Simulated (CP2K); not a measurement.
**GeH2ClF (SMILES [F][GeH2][Cl]): PBE/TZV2P-MOLOPT-PBE-GTH (core potential)**

Aim: the vertical singlet–triplet gap of GeH2ClF at PBE/TZV2P-MOLOPT-PBE-GTH (core potential), from 2 runs. 

Program for the calculation: CP2K 2026.2.

1 further run of the same task is left out (set aside as unsound or not needed).

## Step 1: The structure to begin with

The species is GeH2ClF (5 atoms), meant as a singlet with charge 0. SMILES: `[F][GeH2][Cl]`. Geometry: relaxed at PBE0-D4/def2-TZVP.

Bond lengths: F1–Ge2 1.730 Å, Ge2–Cl3 2.133 Å, Ge2–H4 1.528 Å, Ge2–H5 1.528 Å. Angles: F1–Ge2–Cl3 106.4°, F1–Ge2–H4 107.1°, F1–Ge2–H5 107.1°, Cl3–Ge2–H4 109.1°, Cl3–Ge2–H5 109.1°, H4–Ge2–H5 117.4°.

## Step 2: A single-point energy at PBE/TZV2P-MOLOPT-PBE-GTH (core potential)

Contents of molecule.xyz:

```xyz
5

F     -0.242000    -0.508000     1.588600
Ge     0.139900    -0.089200    -0.045500
Cl    -1.390300     1.244900    -0.698900
H      0.067600    -1.375500    -0.867400
H      1.474700     0.654200    -0.018300
```

Contents of run.inp:

```
&GLOBAL
    PROJECT_NAME run
    RUN_TYPE ENERGY
    PRINT_LEVEL MEDIUM
&END GLOBAL

&FORCE_EVAL
    METHOD Quickstep
    &DFT
        BASIS_SET_FILE_NAME BASIS_MOLOPT_UZH
        POTENTIAL_FILE_NAME POTENTIAL_UZH
        CHARGE 0
        MULTIPLICITY 1
        &QS
            METHOD GPW
            EPS_DEFAULT 1.0E-10
        &END QS
        &MGRID
            CUTOFF 400
            REL_CUTOFF 50
            NGRIDS 4
        &END MGRID
        &POISSON
            PERIODIC NONE
            POISSON_SOLVER MULTIPOLE
        &END POISSON
        &SCF
            SCF_GUESS ATOMIC
            EPS_SCF 1.0E-06
            MAX_SCF 80
            ADDED_MOS 10
            &DIAGONALIZATION
                ALGORITHM STANDARD
            &END DIAGONALIZATION
            &MIXING
                METHOD BROYDEN_MIXING
                ALPHA 0.3
                NBUFFER 8
            &END MIXING
        &END SCF
        &XC
            &XC_FUNCTIONAL PBE
            &END XC_FUNCTIONAL
        &END XC
        &PRINT
            &MOMENTS
                PERIODIC F
                REFERENCE COM
                MAX_MOMENT 1
            &END MOMENTS
            &MO ON
                ENERGIES T
                OCCUPATION_NUMBERS T
                NDIGITS 6
                &EACH
                    QS_SCF 0
                &END EACH
                ADD_LAST NUMERIC
            &END MO
            &HIRSHFELD OFF
            &END HIRSHFELD
        &END PRINT
    &END DFT
    &SUBSYS
        &CELL
            ABC [angstrom] 9.9 9.6 9.5
            PERIODIC NONE
        &END CELL
        &TOPOLOGY
            COORD_FILE_NAME molecule.xyz
            COORD_FILE_FORMAT XYZ
            &CENTER_COORDINATES
            &END CENTER_COORDINATES
        &END TOPOLOGY
        &KIND F
            BASIS_SET TZV2P-MOLOPT-PBE-GTH-q7
            POTENTIAL GTH-PBE-q7
        &END KIND
        &KIND Ge
            BASIS_SET TZV2P-MOLOPT-PBE-GTH-q4
            POTENTIAL GTH-PBE-q4
        &END KIND
        &KIND Cl
            BASIS_SET TZV2P-MOLOPT-PBE-GTH-q7
            POTENTIAL GTH-PBE-q7
        &END KIND
        &KIND H
            BASIS_SET TZV2P-MOLOPT-PBE-GTH-q1
            POTENTIAL GTH-PBE-q1
        &END KIND
    &END SUBSYS
&END FORCE_EVAL
```

Run with:

```sh
$ OMP_NUM_THREADS=1 cp2k.psmp -i run.inp > run.out 2>&1
```

Standard output:

```text
CP2K| version string:                                       CP2K version 2026.2
[...]
 GLOBAL| Method name                                                        CP2K
[...]
 GLOBAL| Run type                                                         ENERGY
[...]
 DFT| Spin restricted Kohn-Sham (RKS) calculation                            RKS
 DFT| Multiplicity                                                             1
[...]
 DFT| Charge                                                                   0
[...]
 FUNCTIONAL| PBE:
 QS| Method:                                                                 GPW
[...]
 QS| Density cutoff [a.u.]:                                                200.0
[...]
 QS| Relative density cutoff [a.u.]:                                        25.0
[...]
                             - Atoms:                                          5
[...]
                             - Spherical basis functions:                    115
[...]
 Number of electrons:                                                         20
[...]
     1 NoMix/Diag. 0.30E+00    1.1     1.17181879       -44.1462115945 -4.41E+01
[...]
    21 Broy./Diag. 0.30E+00    1.4     0.00000071       -44.3664911582 -7.64E-07
  *** SCF run converged in    21 steps ***
[...]
  Overlap energy of the core charge distribution:               0.00000169592125
  Self energy of the core charge distribution:               -109.21907111687588
  Core Hamiltonian energy:                                     28.74757137219694
  Hartree energy:                                              45.54106541337092
  Exchange-correlation energy:                                 -9.43605852280780
  Total energy:                                               -44.36649115819456
[...]
                     Mulliken Population Analysis
 #  Atom  Element  Kind  Atomic population                           Net charge
       1     F        1          7.487738                             -0.487738
       2     Ge       2          2.907630                              1.092370
       3     Cl       3          7.358935                             -0.358935
       4     H        4          1.123023                             -0.123023
       5     H        4          1.122674                             -0.122674
 # Total charge                             20.000000                 -0.000000
[...]
  Dipole moment [Debye]
    X=  0.1662153E+01 Y= -0.5475525E+00 Z= -0.1453780E+01  Total=      2.2750919
 ENERGY| Total FORCE_EVAL ( QS ) energy [hartree]            -44.366491158194563
[...]
```

Wall time 29 s (1 thread of Arm Neoverse V1, shared host); peak memory 1.3 GiB.

## Step 3: The triplet, same level

molecule.xyz is that of step 2.

Contents of run.inp:

```
&GLOBAL
  PROJECT run
  RUN_TYPE ENERGY
  PRINT_LEVEL MEDIUM
&END GLOBAL

&FORCE_EVAL
  METHOD Quickstep
  &DFT
    BASIS_SET_FILE_NAME BASIS_MOLOPT_UZH
    POTENTIAL_FILE_NAME POTENTIAL_UZH
    MULTIPLICITY 3
    UNRESTRICTED_KOHN_SHAM T
    # Quickstep
    &QS
      METHOD GPW
      EPS_DEFAULT 1.0E-10
    &END QS
    &MGRID
      CUTOFF 400
      REL_CUTOFF 50
      NGRIDS 4
    &END MGRID
    # cluster boundary conditions
    &POISSON
      PERIODIC NONE
      POISSON_SOLVER MULTIPOLE
    &END POISSON
    &SCF
      SCF_GUESS ATOMIC
      EPS_SCF 1.0E-05
      MAX_SCF 40
      &OT
        MINIMIZER DIIS
        PRECONDITIONER FULL_ALL
      &END OT
      &OUTER_SCF
        EPS_SCF 1.0E-05
        MAX_SCF 2
      &END OUTER_SCF
    &END SCF
    # functional
    &XC
      &XC_FUNCTIONAL PBE
      &END XC_FUNCTIONAL
    &END XC
    &PRINT
      &MOMENTS
        PERIODIC F
        REFERENCE COM
        MAX_MOMENT 1
      &END MOMENTS
      &MO_CUBES
        NLUMO 2
        NHOMO -1
        WRITE_CUBE F
      &END MO_CUBES
      &HIRSHFELD OFF
      &END HIRSHFELD
    &END PRINT
  &END DFT
  &SUBSYS
    # vacuum box
    &CELL
      ABC 9.9 9.6 9.5
      PERIODIC NONE
    &END CELL
    &TOPOLOGY
      COORD_FILE_NAME molecule.xyz
      COORD_FILE_FORMAT XYZ
      &CENTER_COORDINATES
      &END CENTER_COORDINATES
    &END TOPOLOGY
    &KIND F
      BASIS_SET TZV2P-MOLOPT-PBE-GTH-q7
      POTENTIAL GTH-PBE-q7
    &END KIND
    &KIND Ge
      BASIS_SET TZV2P-MOLOPT-PBE-GTH-q4
      POTENTIAL GTH-PBE-q4
    &END KIND
    &KIND Cl
      BASIS_SET TZV2P-MOLOPT-PBE-GTH-q7
      POTENTIAL GTH-PBE-q7
    &END KIND
    &KIND H
      BASIS_SET TZV2P-MOLOPT-PBE-GTH-q1
      POTENTIAL GTH-PBE-q1
    &END KIND
  &END SUBSYS
&END FORCE_EVAL
```

Run with:

```sh
$ OMP_NUM_THREADS=1 cp2k.psmp run.inp > run.out
```

Standard output, shortened:

```text
CP2K| version string:                                       CP2K version 2026.2
[...]
 GLOBAL| Method name                                                        CP2K
[...]
 GLOBAL| Run type                                                         ENERGY
[...]
 DFT| Spin unrestricted (spin-polarized) Kohn-Sham calculation               UKS
 DFT| Multiplicity                                                             3
[...]
 DFT| Charge                                                                   0
[...]
 FUNCTIONAL| PBE:
 QS| Method:                                                                 GPW
[...]
 QS| Density cutoff [a.u.]:                                                200.0
[...]
 QS| Relative density cutoff [a.u.]:                                        25.0
[...]
                             - Atoms:                                          5
[...]
                             - Spherical basis functions:                    115
[...]
 Number of electrons:                                                         11
[...]
     1 OT DIIS     0.15E+00    1.9     0.07612337       -42.5345214507 -4.25E+01
[...]
     9 OT DIIS     0.15E+00    1.9     0.00000699       -44.1382184718 -1.53E-07
  *** SCF run converged in     9 steps ***
[...]
  Overlap energy of the core charge distribution:               0.00000169592125
  Self energy of the core charge distribution:               -109.21907111687588
  Core Hamiltonian energy:                                     29.01098930532091
  Hartree energy:                                              45.47901932260246
  Exchange-correlation energy:                                 -9.40915767874037
  Total energy:                                               -44.13821847177163
[...]
                     Mulliken Population Analysis
 #  Atom  Element  Kind  Atomic population (alpha,beta) Net charge  Spin moment
       1     F        1         3.774365     3.683265    -0.457630     0.091099
       2     Ge       2         1.997133     1.308410     0.694457     0.688722
       3     Cl       3         3.838799     3.227208    -0.066007     0.611591
       4     H        4         0.694883     0.390667    -0.085550     0.304216
[...]
  Dipole moment [Debye]
    X=  0.6848145E+00 Y=  0.1459596E+00 Z= -0.1471305E+01  Total=      1.6294216
[...]
 HOMO - LUMO gap [eV] :    0.616229
 ENERGY| Total FORCE_EVAL ( QS ) energy [hartree]            -44.138218471771630
[...]
```

Run time: 1.7 min. Hardware: 1 thread of Arm Neoverse V1, shared host; peak memory 0.92 GiB.

## Step 4: Summary of results

At PBE/TZV2P-MOLOPT-PBE-GTH (core potential):

| quantity | value |
| --- | --- |
| singlet: total energy | -44.36649 Eh |
| singlet: dipole moment | 2.28 D |
| singlet: HOMO energy | -7.80 eV |
| singlet: LUMO energy | -1.37 eV |
| singlet: HOMO–LUMO gap | 6.43 eV |
| triplet: total energy | -44.13822 Eh |
| triplet: dipole moment | 1.63 D |
| triplet: HOMO energy (highest over α and β) | -1.92 eV |
| triplet: ⟨S²⟩ | 2.005 |
| vertical energy of the triplet above the singlet | 6.212 eV |

At this shape the triplet lies 6.21 eV (599 kJ/mol) above the singlet.
